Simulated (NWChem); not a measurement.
Molecule: C6H4F2; SMILES Fc1cccc(F)c1

Results from NWChem. Pople sets run with spherical d functions. Structure relaxed at the PBE0/def2-SVP level. Total energies compare along this basis series because the functional is fixed.

```tsv
level	basis functions	energy (Ha)	highest occupied level (eV)	orbital gap (eV)	dipole (D)
B3LYP/STO-3G	44	-424.9683	-4.30	6.72	0.29
B3LYP/3-21G	80	-428.3704	-6.78	6.47	1.27
B3LYP/6-31G*	120	-430.7082	-6.71	6.38	1.23
B3LYP/def2-SVP	132	-430.4024	-7.00	6.32	1.31
B3LYP/def2-SVPD	198	-430.4298	-7.20	6.25	1.48
B3LYP/def2-TZVP	272	-430.8994	-7.10	6.23	1.39
```
